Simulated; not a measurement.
# Re4Au: from a guess to a relaxed structure

Where does this trial cell of Re4Au go when cell and atoms are let free?

Method: DFT PBE, scalar-relativistic, plane waves, PAW.

**1. The system as given**

It takes space group P6/mmm (No. 191, hexagonal). The conventional cell has a = 3.216 Å, b = 3.216 Å, c = 6.123 Å, α = 90.00°, β = 90.00°, γ = 120.00°. Around Re (site symmetry 3m) lie 3 Re at 1.86 Å and 3 Au at 2.20 Å. Around Au (site symmetry 6/mmm) lie 12 Re at 2.20 Å.

Structure file:

```cif
data_structure
_symmetry_space_group_name_H-M 'P 1'
_symmetry_Int_Tables_number 1
_cell_length_a 3.2159
_cell_length_b 3.2159
_cell_length_c 6.1231
_cell_angle_alpha 90.000
_cell_angle_beta 90.000
_cell_angle_gamma 120.000
_cell_volume 54.84
loop_
_atom_site_label
_atom_site_type_symbol
_atom_site_fract_x
_atom_site_fract_y
_atom_site_fract_z
_atom_site_occupancy
Re1 Re 0.33333 0.66667 0.19406 1
Re2 Re 0.33333 0.66667 0.80594 1
Re3 Re 0.66667 0.33333 0.80594 1
Re4 Re 0.66667 0.33333 0.19406 1
Au1 Au 0.00000 0.00000 0.00000 1
```

A structure generator made this guess: random cell by space group and Wyckoff sites (P6/mmm, No. 191). Its size is a rough estimate.

**2. A first look at the guess**

input.yaml reads:

```yaml
crystal:
  lattice:
    - [3.21588814, 0.0, 0.0]
    - [-1.60794407, 2.78504082, 0.0]
    - [0.0, 0.0, 6.12314199]
  atoms:
    - { symbol: Re, position: [0.33333333, 0.66666667, 0.19406476] }
    - { symbol: Re, position: [0.33333333, 0.66666667, 0.80593524] }
    - { symbol: Re, position: [0.66666667, 0.33333333, 0.80593524] }
    - { symbol: Re, position: [0.66666667, 0.33333333, 0.19406476] }
    - { symbol: Au, position: [0.0, 0.0, 0.0] }
basis:
  ecutwfc: 420
kpoints:
  mp_grid: { grid: [6, 6, 4] }
hamiltonian:
  xc: pbe
scf:
  occupations: { method: gaussian, width: 0.1 }
  lower_state_search: "off"
output:
  forces: true
  stress: true
  eigenvalues: true
```

Run with:

```bash
$ dft run input.yaml --threads 1 --pin off --max-ram 2560MiB --backend cpu --events-out ev --progress --plain --runs-dir out
```

The log of the run (excerpt; [...] marks lines left out):

```text
[...]
SCF converged after 9 iterations
Free energy (F): -56537.569026 eV
[...]
E sigma→0 (E₀):  -56537.563754 eV
Entropy (-TS):   -0.010545 eV (-2.109 meV/atom)
Fermi energy:    34.703169 eV
[...]
--- Forces (eV/Å), atoms counted from 1 ---
  atom   1  Re    -0.00000000     0.00000000    24.62996095
  atom   2  Re     0.00000000    -0.00000000   -24.62996095
  atom   3  Re     0.00000000     0.00000000   -24.62996095
  atom   4  Re    -0.00000000     0.00000000    24.62996095
  atom   5  Au    -0.00000000     0.00000000     0.00000000
[...]
--- Stress (GPa, compression-positive) ---
      926.391834       0.000000      -0.000000
       -0.000000     926.391834      -0.000000
       -0.000000      -0.000000     347.954793
  P = ⅓ Tr σ = 733.5795 GPa (7335.795 kbar)
--- Band table (eV; the first three rows and the last of 21) ---
[...]
```

Wall time 4.1 s (1 thread of Intel Xeon Platinum 8259CL at 2.50GHz (Skylake/Cascade Lake), shared host); peak memory 0.39 GiB.

From the probe: pressure 733.6 GPa, largest force 24.63 eV/Å, gap on this mesh none (metal). A guess like this is first relaxed loosely on the coarse mesh.

(Continued in part 2 of 4.)
